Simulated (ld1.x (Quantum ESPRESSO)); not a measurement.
# An ultrasoft potential for Tm, from input to tests

Aim: build the potential from the settings below, then test how well it stands in for the atom: other configurations, scattering, ghost states and the plane-wave cutoff that it needs.

Program: ld1.x (Quantum ESPRESSO) 7.5. Reference atom: PBEsol, scalar-relativistic, spherical and spin-unpolarised. All values are calculated.

### 1 Starting point

The settings as typed:

| Property | Result |
| --- | --- |
| element | thulium (Tm, Z = 69) |
| type | ultrasoft |
| frozen core | [Kr] 4d10 |
| valence charge | 23 |
| reference configuration | 4f13 5s2 5p6 5d0 6s2 6p0 |
| partial waves | 5s (bound): rcut 1.65, rcutus 2.10 bohr; 6s (bound): rcut 1.65, rcutus 2.10 bohr; 5p (bound): rcut 1.95, rcutus 2.20 bohr; 6p (bound, empty): rcut 1.95, rcutus 2.20 bohr; 5d (bound, empty): rcut 3.15, rcutus 3.40 bohr; 5d channel at 3.05 Ry: rcut 3.15, rcutus 3.40 bohr; 4f (bound): rcut 0.45, rcutus 0.60 bohr; 4f channel at 0.35 Ry: rcut 0.45, rcutus 0.60 bohr |
| local potential | all-electron potential smoothed inside 2.70 bohr (lloc = -1) |
| core correction | Bessel-smoothed model core, default radius (core density twice the valence density) |
| augmentation charge | built from norm-conserving waves at rcut, not smoothed further |

The outer shells as boxes (Hund's rule for the drawing; the calculation is spin-unpolarised):

```
[Kr] core
4d [↑↓][↑↓][↑↓][↑↓][↑↓]
4f [↑↓][↑↓][↑↓][↑↓][↑↓][↑↓][↑ ]
5s [↑↓]
5p [↑↓][↑↓][↑↓]
5d [  ][  ][  ][  ][  ]
6s [↑↓]
6p [  ][  ][  ]
```

### 2 Generating the potential

Input file Tm.in:

```
 &input
   title='Tm', zed=69., rel=1, dft='PBESOL', iswitch=3,
   config='[Xe] 4f13 5d0 6s2 6p0',
   nld=4, rlderiv=3.70, eminld=-6.0, emaxld=5.0, deld=0.02
 /
 &inputp
   pseudotype=3, tm=.true., lloc=-1, rcloc=2.70,
   nlcc=.true., new_core_ps=.true.,
   file_pseudopw='Tm.UPF', file_wfcaegen='ae.wfc', file_wfcncgen='nc.wfc', file_beta='beta', file_chi='chi', file_wfcusgen='us.wfc'
 /
8
5S  1  0   2.00   0.00  1.65  2.10  0.0
6S  2  0   2.00   0.00  1.65  2.10  0.0
5P  2  1   6.00   0.00  1.95  2.20  0.0
6P  3  1   0.00   0.00  1.95  2.20  0.0
5D  3  2   0.00   0.00  3.15  3.40  0.0
5D  3  2   0.00   3.05  3.15  3.40  0.0
4F  4  3  13.00   0.00  0.45  0.60  0.0
4F  4  3   0.00   0.35  0.45  0.60  0.0
 &test
   configts(1)='4f13 5s2 5p6 5d0 6s2 6p0'
 /
```

The run is started by

```sh
$ ld1.x < Tm.in > Tm.out
```

What the program wrote to Tm.out (without the banner and most projector matrices):

```text
     Program LD1 v.7.5
     --------------------------- All-electron run ----------------------------

     Tm
     scalar relativistic calculation

     atomic number is 69.00
     dft =PBESOL   lsd =0 sic =0 latt =0  beta=0.20 tr2=1.0E-14
     Exchange-correlation= PBESOL
                           (   1   4  10   8   0   0   0)
     mesh =1269 r(mesh) = 101.07810 a.u. xmin = -7.00 dx = 0.01250
     1 Ry =  13.60569312 eV, c = 137.03599908

     n l     nl                  e(Ry)          e(Ha)          e(eV)
     1 0     1S 1( 2.00)     -4356.1639     -2178.0819    -59268.6290
     2 0     2S 1( 2.00)      -734.9716      -367.4858     -9999.7985
     2 1     2P 1( 6.00)      -648.9680      -324.4840     -8829.6601
     3 0     3S 1( 2.00)      -165.1639       -82.5819     -2247.1691
     3 1     3P 1( 6.00)      -139.1267       -69.5634     -1892.9157
     4 0     4S 1( 2.00)       -32.5141       -16.2571      -442.3770
     4 1     4P 1( 6.00)       -23.9586       -11.9793      -325.9733
     3 2     3D 1(10.00)      -106.9820       -53.4910     -1455.5644
     5 0     5S 1( 2.00)        -3.9264        -1.9632       -53.4213
     5 1     5P 1( 6.00)        -1.9798        -0.9899       -26.9362
     4 2     4D 1(10.00)       -12.6034        -6.3017      -171.4787
     4 3     4F 1(13.00)        -0.2306        -0.1153        -3.1375
     5 2     5D 1( 0.00)        -0.0590        -0.0295        -0.8029
     6 0     6S 1( 2.00)        -0.2860        -0.1430        -3.8919
     6 1     6P 1( 0.00)        -0.0808        -0.0404        -1.0987

     final scf error:  2.8E-15 reached in  34 iterations

     Etot =  -27126.386792 Ry,  -13563.193396 Ha, -369073.294224 eV

     Ekin =   29486.387552 Ry,   14743.193776 Ha,  401182.740335 eV
     Encl =  -66686.233853 Ry,  -33343.116926 Ha, -907312.433327 eV
     Eh   =   10635.161712 Ry,    5317.580856 Ha,  144698.746561 eV
     Exc  =    -561.702202 Ry,    -280.851101 Ha,   -7642.347793 eV

     normalization and overlap integrals

     s(1S/1S) =  1.000000  <r> =   0.0200  <r2> =    0.0005  r(max) =   0.0126
     s(2S/2S) =  1.000000  <r> =   0.0849  <r2> =    0.0085  r(max) =   0.0718
     s(2P/2P) =  1.000000  <r> =   0.0754  <r2> =    0.0069  r(max) =   0.0588
     s(3S/3S) =  1.000000  <r> =   0.2210  <r2> =    0.0558  r(max) =   0.2026
     s(3P/3P) =  1.000000  <r> =   0.2204  <r2> =    0.0563  r(max) =   0.2001
     s(4S/4S) =  1.000000  <r> =   0.4979  <r2> =    0.2800  r(max) =   0.4623
     s(4P/4P) =  1.000000  <r> =   0.5286  <r2> =    0.3180  r(max) =   0.4860
     s(3D/3D) =  1.000000  <r> =   0.1999  <r2> =    0.0469  r(max) =   0.1638
     s(5S/5S) =  1.000000  <r> =   1.2301  <r2> =    1.7066  r(max) =   1.0952
     s(5P/5P) =  1.000000  <r> =   1.4734  <r2> =    2.4817  r(max) =   1.2566
     s(4D/4D) =  1.000000  <r> =   0.5718  <r2> =    0.3798  r(max) =   0.4983
     s(4F/4F) =  1.000001  <r> =   0.8111  <r2> =    0.9287  r(max) =   0.4983
     s(5D/5D) =  1.000000  <r> =   3.7196  <r2> =   18.3534  r(max) =   2.0978
     s(6S/6S) =  1.000000  <r> =   3.9540  <r2> =   17.8552  r(max) =   3.3314
     s(6P/6P) =  1.000000  <r> =   5.8078  <r2> =   39.2421  r(max) =   4.6688

     ------------------------ End of All-electron run ------------------------

     --------------------- Generating US pseudopotential ---------------------

      Generating local potential from pseudized AE potential:
      Matching radius rcloc =   2.7000

      Local pseudo, rcloc= 2.694 Estimated cut-off energy=     3.40 Ry

      Computing core charge for nlcc:

       r > 0.64 : true rho core
      Core charge pseudized with two Bessel functions
      Integrated core pseudo-charge :  26.98

      Wfc   5S  rcut= 1.634  Using Troullier-Martins method
      Wfc-us  5S rcutus= 2.098  Estimated cut-off energy=    12.67 Ry

      Wfc   6S  rcut= 1.634  Using Troullier-Martins method
      Wfc-us  6S rcutus= 2.098  Estimated cut-off energy=    25.71 Ry

      Wfc   5P  rcut= 1.946  Using Troullier-Martins method
      Wfc-us  5P rcutus= 2.205  Estimated cut-off energy=    17.31 Ry

      Wfc   6P  rcut= 1.946  Using Troullier-Martins method
      Wfc-us  6P rcutus= 2.205  Estimated cut-off energy=    31.30 Ry

      Wfc   5D  rcut= 3.130  Using Troullier-Martins method
      Wfc-us  5D rcutus= 3.373  Estimated cut-off energy=     9.93 Ry

      Wfc   5D  rcut= 3.130  Using Troullier-Martins method
      Wfc-us  5D rcutus= 3.373  Estimated cut-off energy=    11.94 Ry

      Wfc   4F  rcut= 0.445  Using Troullier-Martins method
      Wfc-us  4F rcutus= 0.601  Estimated cut-off energy=   425.89 Ry

      Wfc   4F  rcut= 0.445  Using Troullier-Martins method
      Wfc-us  4F rcutus= 0.601  Estimated cut-off energy=   427.49 Ry

     ------------------- End of pseudopotential generation -------------------

     [... the all-electron block is printed once more ...]


     Computing logarithmic derivative in   3.70493

       Warning: n=4, l=3 expected 0 nodes, found 1
       Setting wfc to zero for this iteration
       (This warning will only be printed once per wavefunction)

       Warning: n=1, l=0 expected 0 nodes, found 1
       Setting wfc to zero for this iteration
       (This warning will only be printed once per wavefunction)

     Computing logarithmic derivative in   3.70493
     Computing the partial wave expansion
     R is outside the sphere for l=    0 j= 0.00
     R is outside the sphere for l=    0 j= 0.00
     R is outside the sphere for l=    1 j= 0.00
     R is outside the sphere for l=    1 j= 0.00
     R is outside the sphere for l=    2 j= 0.00
     R is outside the sphere for l=    2 j= 0.00
     R is outside the sphere for l=    3 j= 0.00
     R is outside the sphere for l=    3 j= 0.00

     ---------------------- Testing the pseudopotential ----------------------

     Tm
     scalar relativistic calculation

     atomic number is 69.00   valence charge is 23.00
     dft =PBESOL   lsd =0 sic =0 latt =0  beta=0.20 tr2=1.0E-14
     mesh =1269 r(mesh) = 101.07810 xmin = -7.00 dx = 0.01250

     n l     nl             e AE (Ry)        e PS (Ry)    De AE-PS (Ry)
     4 3     4F   1(13.00)       -0.23060       -0.34316        0.11255  !
     1 0     5S   1( 2.00)       -3.92639       -4.02331        0.09691  !
     2 1     5P   1( 6.00)       -1.97978       -2.07367        0.09389  !
     3 2     5D   1( 0.00)       -0.05901       -0.07672        0.01770  !
     2 0     6S   1( 2.00)       -0.28605       -0.25969       -0.02636  !
     3 1     6P   1( 0.00)       -0.08075       -0.09136        0.01060  !

     eps = 5.1E-15  iter = 24

     Etot =  -27126.386792 Ry,  -13563.193396 Ha, -369073.294224 eV
     Etotps =  -553.547710 Ry,    -276.773855 Ha,   -7531.400269 eV

     Ekin =     487.241239 Ry,     243.620619 Ha,    6629.254773 eV
     Encl =    -870.983035 Ry,    -435.491517 Ha,  -11850.327887 eV
     Ehrt =     422.581391 Ry,     211.290696 Ha,    5749.512728 eV
     Ecxc =    -175.335639 Ry,     -87.667820 Ha,   -2385.562902 eV
     (Ecc =    -112.063617 Ry,     -56.031809 Ha,   -1524.703185 eV)
     Epseu=    -417.051666 Ry,    -208.525833 Ha,   -5674.276983 eV

     ---------------------- End of pseudopotential test ----------------------
```

It took 3.5 s on 1 thread of Neoverse-V1, shared host. (Generation and the later configuration tests together.)

Partial waves on a coarse radial grid (AE all-electron, PS pseudo):

```csv
r (bohr),4f AE,4f PS
0.170,0.3771,0.1110
0.340,0.9835,0.7921
0.510,1.1323,1.1361
0.680,1.0322,1.0322
0.850,0.8720,0.8720
1.020,0.7190,0.7190
1.190,0.5897,0.5897
1.360,0.4845,0.4845
1.530,0.4001,0.4001
1.700,0.3325,0.3325
1.870,0.2781,0.2781
2.040,0.2341,0.2341
2.210,0.1984,0.1984
2.380,0.1692,0.1692
2.550,0.1452,0.1452
2.720,0.1254,0.1254
2.890,0.1089,0.1089
3.060,0.0951,0.0951
3.230,0.0835,0.0835
3.400,0.0735,0.0735
3.570,0.0650,0.0650
3.740,0.0577,0.0577
3.910,0.0513,0.0513
4.080,0.0457,0.0457
4.250,0.0409,0.0409
4.420,0.0366,0.0366
```

(Continued in part 2 of 2.)
